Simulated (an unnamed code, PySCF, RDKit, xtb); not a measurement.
# Solving C4H9Cu, step by step, part 2 of 2

Only the formula C4H9Cu is given. Aim: find the structure of lowest free energy at 298.15 K, then its properties.

xtb, the unnamed code and PySCF; isolated molecules. Earlier steps stand in the parts before.

## Step 11: c051a at CCSD(T)/def2-SVP

input.yaml

```yaml
crystal:
  periodic: [false, false, false]
  atoms:
    - symbol: C
      position_ang: [-2.312797, 1.070385, -0.268869]
    - symbol: C
      position_ang: [-1.649866, -0.213487, 0.218306]
    - symbol: C
      position_ang: [-1.135439, -0.045616, 1.650010]
    - symbol: C
      position_ang: [-0.522601, -0.667744, -0.701862]
    - symbol: Cu
      position_ang: [-2.991060, 0.985847, -2.050120]
    - symbol: H
      position_ang: [-1.591697, 1.909123, -0.259786]
    - symbol: H
      position_ang: [-3.159455, 1.357248, 0.378365]
    - symbol: H
      position_ang: [-2.412574, -1.013553, 0.234342]
    - symbol: H
      position_ang: [-1.945207, 0.252573, 2.333641]
    - symbol: H
      position_ang: [-0.694099, -0.979791, 2.034933]
    - symbol: H
      position_ang: [-0.358557, 0.736199, 1.694206]
    - symbol: H
      position_ang: [-0.033402, -1.582616, -0.330663]
    - symbol: H
      position_ang: [-0.899691, -0.867836, -1.718261]
    - symbol: H
      position_ang: [0.250618, 0.114649, -0.786296]
basis:
  gaussian:
    orbitals: def2-SVP
correlation:
  method: ccsd_t
  frozen_orbitals: {H: 0, Cu: 5, C: 1}
```

Run with:

```bash
$ dft run input.yaml --threads 2 --pin off --max-ram 4350MiB --events-out events.jsonl --progress --plain --runs-dir runs
```

What it wrote, cut to the lines that bear on the results:

```text
Warning: RAYON_NUM_THREADS=2 ignored (pool sized by the plan → 2); use --threads N
Functional definition: HF
  name "HF"
[...]
1402 factors; integrals over basis functions are off by at most 1.2e-3 eV
[...]
mean field -48851.50444877 eV, -1795.2596757531 hartree, gradient 1.7e-6 eV, S^2 0.000000; 0 other end points of the search recorded, 0 dependent functions left out
9 core orbitals not correlated: weight in the atoms' cores, before any rotation towards them, 1.000 or more for the frozen orbitals, at most 0.000 for the correlated occupied ones
reference -48851.50444877 eV, -1795.2596757531 hartree; 22, 22 occupied and 101, 101 virtual orbitals, 1402 factors
second order -26.81945871 eV of doubles, -0.00000000 eV of singles
cycle   1  -25.77911492 eV  change     1.0e0 eV  update   1.9e-1
[...]
cycle  15  -27.09097535 eV  change   -1.0e-5 eV  update   1.8e-5
perturbative correction -1.02279778 eV, -0.0375871251 hartree
Total energy: -48879.61822189 eV, -1796.2928378593 hartree
```

It took 39 s on 2 threads of Intel Xeon Platinum 8259CL at 2.50GHz (Skylake/Cascade Lake), shared host; peak memory 1.1 GiB.

## Step 12: Putting it together

Energies in kcal/mol from c798a; G adds the thermal terms to the CCSD(T)/def2-SVP + MP2/def2-TZVPP - MP2/def2-SVP energy. The columns left of the relaxed level are at the tight-binding geometries.

| label | SMILES | spin | GFN2-xTB | HF/STO-3G | r2SCAN-D4/def2-SVP | PBE0-D3(BJ)/def2-SVP | HF/def2-SVP | MP2/def2-SVP | CCSD(T)/def2-SVP + MP2/def2-TZVPP - MP2/def2-SVP | G | share at equilibrium | T1 |
| --- | --- | --- | --- | --- | --- | --- | --- | --- | --- | --- | --- | --- |
| c798a | CC(C)[CH2][Cu] | singlet | 0.0 | 0.0 | 0.0 | 0.0 | 0.0 | 0.0 | 0.0 | 0.0 | 72.7 % | 0.030 |
| c051a | CC(C)[CH2][Cu] | singlet | 0.8 | -0.4 | 1.2 | 1.4 | 0.6 | 1.4 | 1.0 | 0.6 | 25.2 % | 0.031 |
| c674a | CCC[CH2][Cu] | singlet | 2.4 | -0.2 | 2.6 | 2.2 | 0.8 | 3.3 | 2.8 | 2.4 | 1.3 % | 0.030 |
| c674c | CCC[CH2][Cu] | singlet | 2.7 | 1.1 | 2.7 | 2.0 | 1.7 | 3.0 | 2.7 | 2.7 | 0.8 % | 0.030 |

Lowest found: c798a, `CC(C)[CH2][Cu]`, a singlet of point group Cs. Bond lengths: C1–C2 1.523 Å, C2–C3 1.523 Å, C2–C4 1.521 Å, C4–Cu5 1.913 Å, C1–H6 1.101 Å, C1–H7 1.105 Å, C1–H8 1.102 Å, C2–H9 1.111 Å, C3–H10 1.105 Å, C3–H11 1.101 Å, C3–H12 1.102 Å, C4–H13 1.104 Å, C4–H14 1.104 Å. Some angles: C1–C2–C3 110.9°, C1–C2–C4 112.1°, C3–C2–C4 112.1°, C2–C4–Cu5 112.6°, C1–C2–H9 107.0°, C3–C2–H9 107.0°, C4–C2–H9 107.3°, C2–C1–H6 111.5°, C2–C1–H7 110.0°, C2–C1–H8 111.8°.

```xyz
14

C    -2.4450    0.3603    0.5463
C    -1.3188    0.7288   -0.4110
C     0.0408    0.5087    0.2398
C    -1.4401    0.0068   -1.7439
Cu   -1.3053   -1.8929   -1.5644
H    -3.4332    0.5296    0.0906
H    -2.3820   -0.7108    0.8102
H    -2.3958    0.9437    1.4798
H    -1.4089    1.8170   -0.6151
H     0.1697   -0.5585    0.4951
H     0.8624    0.7865   -0.4389
H     0.1508    1.0954    1.1660
H    -2.4118    0.2060   -2.2280
H    -0.6442    0.3109   -2.4456
```

## Step 13: Density, orbitals and dipole (PBE0/def2-SVPD)

input.yaml

```yaml
crystal:
  periodic: [false, false, false]
  atoms:
    - {symbol: C, position_ang: [-2.445014, 0.360296, 0.546282]}
    - {symbol: C, position_ang: [-1.318810, 0.728838, -0.410977]}
    - {symbol: C, position_ang: [0.040806, 0.508701, 0.239770]}
    - {symbol: C, position_ang: [-1.440054, 0.006845, -1.743937]}
    - {symbol: Cu, position_ang: [-1.305259, -1.892854, -1.564360]}
    - {symbol: H, position_ang: [-3.433167, 0.529594, 0.090588]}
    - {symbol: H, position_ang: [-2.381990, -0.710755, 0.810197]}
    - {symbol: H, position_ang: [-2.395775, 0.943727, 1.479788]}
    - {symbol: H, position_ang: [-1.408947, 1.817020, -0.615116]}
    - {symbol: H, position_ang: [0.169716, -0.558507, 0.495143]}
    - {symbol: H, position_ang: [0.862396, 0.786499, -0.438893]}
    - {symbol: H, position_ang: [0.150781, 1.095410, 1.166013]}
    - {symbol: H, position_ang: [-2.411778, 0.205980, -2.227957]}
    - {symbol: H, position_ang: [-0.644168, 0.310896, -2.445576]}
basis:
  gaussian:
    orbitals: def2-SVPD
hamiltonian:
  xc: pbe0
output:
  forces: true
  orbitals: {seedname: orbitals}
```

Run with:

```bash
$ dft run input.yaml --threads 2 --pin off --max-ram 4350MiB --events-out events.jsonl --progress --plain --runs-dir runs
```

What it wrote, cut to the lines that bear on the results:

```text
Warning: RAYON_NUM_THREADS=2 ignored (pool sized by the plan → 2); use --threads N
[... 2 set-up lines as earlier in the session ...]
[...]
1882 factors; integrals over basis functions are off by at most 1.0e-3 eV
[...]
mean field -48914.29137087 eV, -1797.5670525819 hartree, gradient 2.5e-5 eV, S^2 0.000000; 0 other end points of the search recorded, 0 dependent functions left out
[...]
Atom 9 at     0.169716    -0.558507     0.495143 Å, force    -0.012153     0.039711    -0.017629 eV/Å
Atom 10 at     0.862396     0.786499    -0.438893 Å, force    -0.042400    -0.012124     0.027118 eV/Å
Atom 11 at     0.150781     1.095410     1.166013 Å, force    -0.008730    -0.022331    -0.044364 eV/Å
Atom 12 at    -2.411778     0.205980    -2.227957 Å, force     0.035360    -0.004292     0.022758 eV/Å
Atom 13 at    -0.644168     0.310896    -2.445576 Å, force    -0.028138    -0.008034     0.030589 eV/Å
Dipole moment:     0.020839    -0.370722    -0.008940 e Å
```

Wall time 9.6 s (2 threads of Intel Xeon Platinum 8259CL at 2.50GHz (Skylake/Cascade Lake), shared host); peak memory 0.63 GiB.

## Step 14: Frequencies after a tight-binding relaxation (GFN2-xTB)

start.xyz

```xyz
14
c798a
C     -2.445014     0.360296     0.546282
C     -1.318810     0.728838    -0.410977
C      0.040806     0.508701     0.239770
C     -1.440054     0.006845    -1.743937
Cu    -1.305259    -1.892854    -1.564360
H     -3.433167     0.529594     0.090588
H     -2.381990    -0.710755     0.810197
H     -2.395775     0.943727     1.479788
H     -1.408947     1.817020    -0.615116
H      0.169716    -0.558507     0.495143
H      0.862396     0.786499    -0.438893
H      0.150781     1.095410     1.166013
H     -2.411778     0.205980    -2.227957
H     -0.644168     0.310896    -2.445576
```

Run with:

```bash
$ xtb start.xyz --gfn 2 --ohess tight
```

What it wrote, cut to the lines that bear on the results:

```text
[...]
         ::                     SUMMARY                     ::
         :::::::::::::::::::::::::::::::::::::::::::::::::::::
         :: total energy             -16.990902303146 Eh    ::
         :: gradient norm              0.000245780289 Eh/a0 ::
         :: HOMO-LUMO gap              4.855182118365 eV    ::
         ::.................................................::
         :: SCC energy               -17.185594592452 Eh    ::
         :: -> isotropic ES            0.011152485119 Eh    ::
         :: -> anisotropic ES          0.008542900311 Eh    ::
         :: -> anisotropic XC          0.001404891015 Eh    ::
         :: -> dispersion             -0.008532755891 Eh    ::
         :: repulsion energy           0.194692289306 Eh    ::
         :: add. restraining           0.000000000000 Eh    ::
         :: total charge              -0.000000000000 e     ::
         :::::::::::::::::::::::::::::::::::::::::::::::::::::
[...]
          | TOTAL ENERGY              -16.990902303146 Eh   |
          | TOTAL ENTHALPY            -16.863519848750 Eh   |
          | TOTAL FREE ENERGY         -16.903121624544 Eh   |
          | GRADIENT NORM               0.000245800955 Eh/α |
[...]
```

## Step 15: Electronic excitations (TD-CAM-B3LYP/def2-SVPD)

An in-house driver calls PySCF's response routines at TD-CAM-B3LYP/def2-SVPD; it has no typed input.

What it wrote:

```text
coarse grid: 50408 points
cycle   1  E = -1797.7210031795  dE =  1.658e-01  |g| = 1.456e+00  |ddm| = 5.860e+00
cycle   2  E = -1797.3282413438  dE =  3.928e-01  |g| = 1.998e+00  |ddm| = 6.720e+00
cycle   3  E = -1798.0019171262  dE = -6.737e-01  |g| = 1.453e-01  |ddm| = 4.325e+00
cycle   4  E = -1798.0047111373  dE = -2.794e-03  |g| = 6.248e-02  |ddm| = 2.580e-01
cycle   5  E = -1798.0056527075  dE = -9.416e-04  |g| = 1.055e-02  |ddm| = 1.095e-01
cycle   6  E = -1798.0056853999  dE = -3.269e-05  |g| = 3.058e-03  |ddm| = 2.116e-02
cycle   7  E = -1798.0056941011  dE = -8.701e-06  |g| = 2.158e-03  |ddm| = 1.501e-02
final grid: 106224 points
cycle   8  E = -1798.0056751586  dE =  1.517e-07  |g| = 3.493e-03  |ddm| = 1.289e-02
cycle   9  E = -1798.0056703202  dE =  4.838e-06  |g| = 7.252e-03  |ddm| = 2.028e-02
cycle  10  E = -1798.0056771650  dE = -6.845e-06  |g| = 4.435e-04  |ddm| = 1.381e-02
cycle  11  E = -1798.0056772254  dE = -6.041e-08  |g| = 2.046e-04  |ddm| = 7.064e-04
cycle  12  E = -1798.0056772739  dE = -4.847e-08  |g| = 5.862e-05  |ddm| = 1.402e-03
cycle  13  E = -1798.0056772758  dE = -1.893e-09  |g| = 2.456e-05  |ddm| = 2.428e-04
cycle  14  E = -1798.0056772763  dE = -4.929e-10  |g| = 7.947e-06  |ddm| = 1.662e-04
converged SCF energy = -1798.0056772763

Static polarisability (au): isotropic 82.824, principal 73.765 74.009 100.698

Singlet excitations
state   eV       nm        f      main configurations
  1   2.8526    434.6   0.07005   H->L 0.82, H-5->L 0.12
  2   3.2738    378.7   0.00005   H-1->L 0.73, H-4->L 0.21
  3   3.2832    377.6   0.00003   H-2->L 0.91
  4   3.3766    367.2   0.00201   H-4->L 0.72, H-1->L 0.20
  5   3.3988    364.8   0.00302   H-3->L 0.87
  6   5.1967    238.6   0.16535   H->L+1 0.85
  7   5.2612    235.7   0.13908   H->L+2 0.87
  8   5.4413    227.9   0.16704   H-5->L 0.62, H->L 0.12

Triplet excitations (Tamm-Dancoff, eV): 2.0098 3.0077 3.0331
```

The roots found:

| excited state | energy (eV) | strength |
| --- | --- | --- |
| 1 | 2.853 | 0.0701 |
| 2 | 3.274 | 0.0001 |
| 3 | 3.283 | 0.0000 |
| 4 | 3.377 | 0.0020 |
| 5 | 3.399 | 0.0030 |
| 6 | 5.197 | 0.1653 |
| 7 | 5.261 | 0.1391 |
| 8 | 5.441 | 0.1670 |

## Step 16: NMR shieldings (GIAO PBE0/pcSseg-1)

An in-house driver calls PySCF's response routines at GIAO PBE0/pcSseg-1; it has no typed input.

What it wrote:

```text
coarse grid: 50408 points
cycle   1  E = -1796.7301777556  dE =  7.104e-01  |g| = 3.322e+00  |ddm| = 3.554e+00
cycle   2  E = -1794.1379209554  dE =  2.592e+00  |g| = 6.457e+00  |ddm| = 4.495e+00
cycle   3  E = -1797.6307352280  dE = -3.493e+00  |g| = 8.654e-01  |ddm| = 3.119e+00
cycle   4  E = -1797.6667187777  dE = -3.598e-02  |g| = 3.867e-01  |ddm| = 7.750e-01
cycle   5  E = -1797.7032130781  dE = -3.649e-02  |g| = 1.113e-01  |ddm| = 4.755e-01
cycle   6  E = -1797.7055402868  dE = -2.327e-03  |g| = 2.136e-02  |ddm| = 7.809e-02
cycle   7  E = -1797.7056391023  dE = -9.882e-05  |g| = 6.476e-03  |ddm| = 2.374e-02
cycle   8  E = -1797.7056485275  dE = -9.425e-06  |g| = 3.863e-03  |ddm| = 6.905e-03
cycle   9  E = -1797.7056505699  dE = -2.042e-06  |g| = 1.641e-03  |ddm| = 3.455e-03
final grid: 106224 points
cycle  10  E = -1797.7056557562  dE =  1.005e-06  |g| = 4.179e-03  |ddm| = 3.379e-03
cycle  11  E = -1797.7056466210  dE =  9.135e-06  |g| = 1.185e-02  |ddm| = 6.716e-03
cycle  12  E = -1797.7056571259  dE = -1.050e-05  |g| = 4.094e-04  |ddm| = 4.804e-03
cycle  13  E = -1797.7056571678  dE = -4.192e-08  |g| = 1.038e-04  |ddm| = 3.994e-04
cycle  14  E = -1797.7056571693  dE = -1.492e-09  |g| = 5.215e-05  |ddm| = 1.033e-04
cycle  15  E = -1797.7056571699  dE = -5.462e-10  |g| = 1.053e-05  |ddm| = 6.854e-05
converged SCF energy = -1797.7056571699

GIAO shielding tensors (ppm)
atom      isotropic    diamagn.    paramagn.     s11        s22        s33       span
  0 C      150.911     246.558     -95.647    128.185    141.184    183.364     55.179
  1 C      154.752     243.364     -88.612    148.101    154.826    161.330     13.229
  2 C      150.922     248.840     -97.918    128.212    141.184    183.369     55.157
  3 C      151.115     245.204     -94.089    112.216    146.918    194.210     81.993
  4 Cu    1399.815    2405.039   -1005.224    833.637    992.510   2373.297   1539.659
  5 H       30.154      28.489       1.665     26.186     27.529     36.746     10.560
  6 H       31.048      29.683       1.365     28.028     30.811     34.306      6.277
  7 H       30.082      29.067       1.015     25.803     27.120     37.323     11.520
  8 H       29.269      30.050      -0.780     25.233     26.817     35.757     10.524
  9 H       31.048      31.412      -0.364     28.026     30.812     34.306      6.280
 10 H       30.153      31.334      -1.181     26.185     27.528     36.747     10.562
 11 H       30.082      31.243      -1.160     25.804     27.121     37.323     11.519
 12 H       29.706      28.463       1.243     23.741     28.260     37.116     13.375
 13 H       29.706      29.129       0.578     23.742     28.260     37.116     13.375
```

Isotropic shieldings, averaged over atoms that the bond graph makes equivalent (absolute, not shifts):

| atoms | shielding (ppm) |
| --- | --- |
| C1, C3 | 150.9 |
| C2 | 154.8 |
| C4 | 151.1 |
| Cu5 | 1399.8 |
| H6, H7, H8, H10, H11, H12 | 30.43 |
| H9 | 29.27 |
| H13, H14 | 29.71 |

## Step 17: The cation at the same geometry (PBE0/def2-SVPD)

Changes to input.yaml since step 13:

```diff
@@ -20,6 +20,7 @@
     orbitals: def2-SVPD
+total_charge: 1
+magnetization:
+  spin_polarized: true
+  initial_magnetization: 1
 hamiltonian:
-  xc: pbe0
-output:
-  forces: true
-  orbitals: {seedname: orbitals}
+  xc: {name: PBE0}
```

Run with:

```bash
$ dft run input.yaml --threads 2 --pin off --max-ram 4350MiB --events-out events.jsonl --progress --plain --runs-dir runs
```

What it wrote, cut to the lines that bear on the results:

```text
Warning: RAYON_NUM_THREADS=2 ignored (pool sized by the plan → 2); use --threads N
[... 2 set-up lines as earlier in the session ...]
[...]
1705 factors; their error is unknown
[...]
mean field -48906.36390590 eV, -1797.2757236179 hartree, gradient 1.2e-5 eV, S^2 0.756543; 0 other end points of the search recorded, 0 dependent functions left out
reference -48906.36395359 eV, -1797.2757253702 hartree; 31, 30 occupied and 155, 156 virtual orbitals, 1705 factors
Total energy: -48906.36395359 eV, -1797.2757253702 hartree
```

It took 12 s on 2 threads of Intel Xeon Platinum 8259CL at 2.50GHz (Skylake/Cascade Lake), shared host; peak memory 0.73 GiB.

Difference from the parent: 7.93 eV.

## Step 18: The anion at the same geometry (PBE0/def2-SVPD)

Changes to input.yaml since step 17:

```diff
@@ -18,9 +18,6 @@
 basis:
-  gaussian:
-    orbitals: def2-SVPD
-total_charge: 1
-magnetization:
-  spin_polarized: true
-  initial_magnetization: 1
-hamiltonian:
-  xc: {name: PBE0}
+  gaussian: {orbitals: def2-SVPD}
+total_charge: -1
+magnetization: {spin_polarized: true, initial_magnetization: 1}
+hamiltonian: {xc: pbe0}
+scf: {lower_state_search: off}
```

Run with:

```bash
$ dft run input.yaml --threads 2 --pin off --max-ram 4350MiB --events-out events.jsonl --progress --plain --runs-dir runs
```

What it wrote, cut to the lines that bear on the results:

```text
Warning: RAYON_NUM_THREADS=2 ignored (pool sized by the plan → 2); use --threads N
[... 2 set-up lines as earlier in the session ...]
[...]
1705 factors; their error is unknown
[...]
mean field -48914.46755955 eV, -1797.5735273967 hartree, gradient 8.6e-6 eV, S^2 0.754233; 0 other end points of the search recorded, 0 dependent functions left out
reference -48914.46760252 eV, -1797.5735289757 hartree; 32, 31 occupied and 154, 155 virtual orbitals, 1705 factors
Total energy: -48914.46760252 eV, -1797.5735289757 hartree
Checks for a lower state left out: stability, starts, cluster_reference, orbital_swaps, neighbouring_geometries, increment
```

Run time: 7.8 s. Hardware: 2 threads of Intel Xeon Platinum 8259CL at 2.50GHz (Skylake/Cascade Lake), shared host; peak memory 0.65 GiB.

Parent less the species with the added electron: 0.18 eV.

## Step 19: The triplet at the same geometry (PBE0/def2-SVPD)

Changes to input.yaml since step 18:

```diff
@@ -1 +1,4 @@
+basis:
+  gaussian:
+    orbitals: def2-SVPD
 crystal:
@@ -17,7 +20,6 @@
     - {symbol: H, position_ang: [-0.644168, 0.310896, -2.445576]}
-basis:
-  gaussian: {orbitals: def2-SVPD}
-total_charge: -1
-magnetization: {spin_polarized: true, initial_magnetization: 1}
-hamiltonian: {xc: pbe0}
-scf: {lower_state_search: off}
+hamiltonian:
+  xc: {name: PBE0}
+magnetization:
+  spin_polarized: true
+  initial_magnetization: 2
```

Run with:

```bash
$ dft run input.yaml --threads 2 --pin off --max-ram 4350MiB --events-out events.jsonl --progress --plain --runs-dir runs
```

What it wrote, cut to the lines that bear on the results:

```text
Warning: RAYON_NUM_THREADS=2 ignored (pool sized by the plan → 2); use --threads N
[... 2 set-up lines as earlier in the session ...]
[...]
1705 factors; their error is unknown
[...]
mean field -48912.17377881 eV, -1797.4892325092 hartree, gradient 6.2e-5 eV, S^2 2.003116; 6 other end points of the search recorded, 0 dependent functions left out
reference -48912.17382244 eV, -1797.4892341125 hartree; 32, 30 occupied and 154, 156 virtual orbitals, 1705 factors
Total energy: -48912.17382244 eV, -1797.4892341125 hartree
```

Wall time 21 s (2 threads of Intel Xeon Platinum 8259CL at 2.50GHz (Skylake/Cascade Lake), shared host); peak memory 0.74 GiB.

It lies 2.12 eV above the singlet.

## Step 20: Outcome

This closing draws on all 2 parts.

| quantity | value |
| --- | --- |
| lowest structure found | CC(C)[CH2][Cu], singlet, Cs |
| next finalist | CC(C)[CH2][Cu], singlet, 0.6 kcal/mol higher in G |
| share at equilibrium, among the finalists | 72.7 % |
| funnel | 21 starts, 16 minima at GFN2-xTB, 12 screening runs, 6 relaxed, 4 ranked |
| harmonic wavenumbers, lowest and highest (PBE0-D3(BJ)/def2-SVP) | 85 and 3143 cm⁻¹ |
| rotational constants, same geometry | 0.1873, 0.06281, 0.05823 cm⁻¹ |
| dipole moment (PBE0/def2-SVPD) | 1.78 D |
| HOMO energy (PBE0/def2-SVPD) | -5.87 eV |
| LUMO energy (PBE0/def2-SVPD) | -1.62 eV |
| HOMO–LUMO gap (PBE0/def2-SVPD) | 4.25 eV |
| lowest excitation (TD-CAM-B3LYP/def2-SVPD) | 2.85 eV (f = 0.070) |
| strongest of the states computed, same level | 5.44 eV (f = 0.167) |
| lowest triplet excitation, same level, Tamm-Dancoff | 2.01 eV |
| vertical ionisation energy | 7.93 eV |
| vertical electron affinity | 0.18 eV |
| vertical triplet less singlet | +2.12 eV |

What this shows: The lowest structure found is `CC(C)[CH2][Cu]`. The next finalist is drawn with the same bonds. At 0.6 kcal/mol the two aren't resolved. HF/STO-3G, r2SCAN-D4/def2-SVP, PBE0-D3(BJ)/def2-SVP, HF/def2-SVP and MP2/def2-SVP already put its bonding pattern lowest among the structures in one piece; GFN2-xTB favours the singlet [CH3][CH2][C]([CH3])[CuH] ‡ (c443b, not a finalist). A large T1 diagnostic among the finalists warns that one reference determinant may not suffice. It concerns: the winner; the finalist CC(C)[CH2][Cu] (singlet); the finalist CCC[CH2][Cu] (singlet); the finalist CCC[CH2][Cu] (singlet). 3 minima inside the window were never screened. The search is not exhaustive (a finite list of starts, one conformer a finalist), so a lower isomer can't be ruled out. Patterns outside the rules of the enumeration were met only by chance. The lowest isomer need not be the one that is made and kept in a bottle, which depends on barriers.

‡ marks the bonded skeleton alone, with all bonds drawn single: no Lewis structure was assigned that passes a check against the bond lengths.
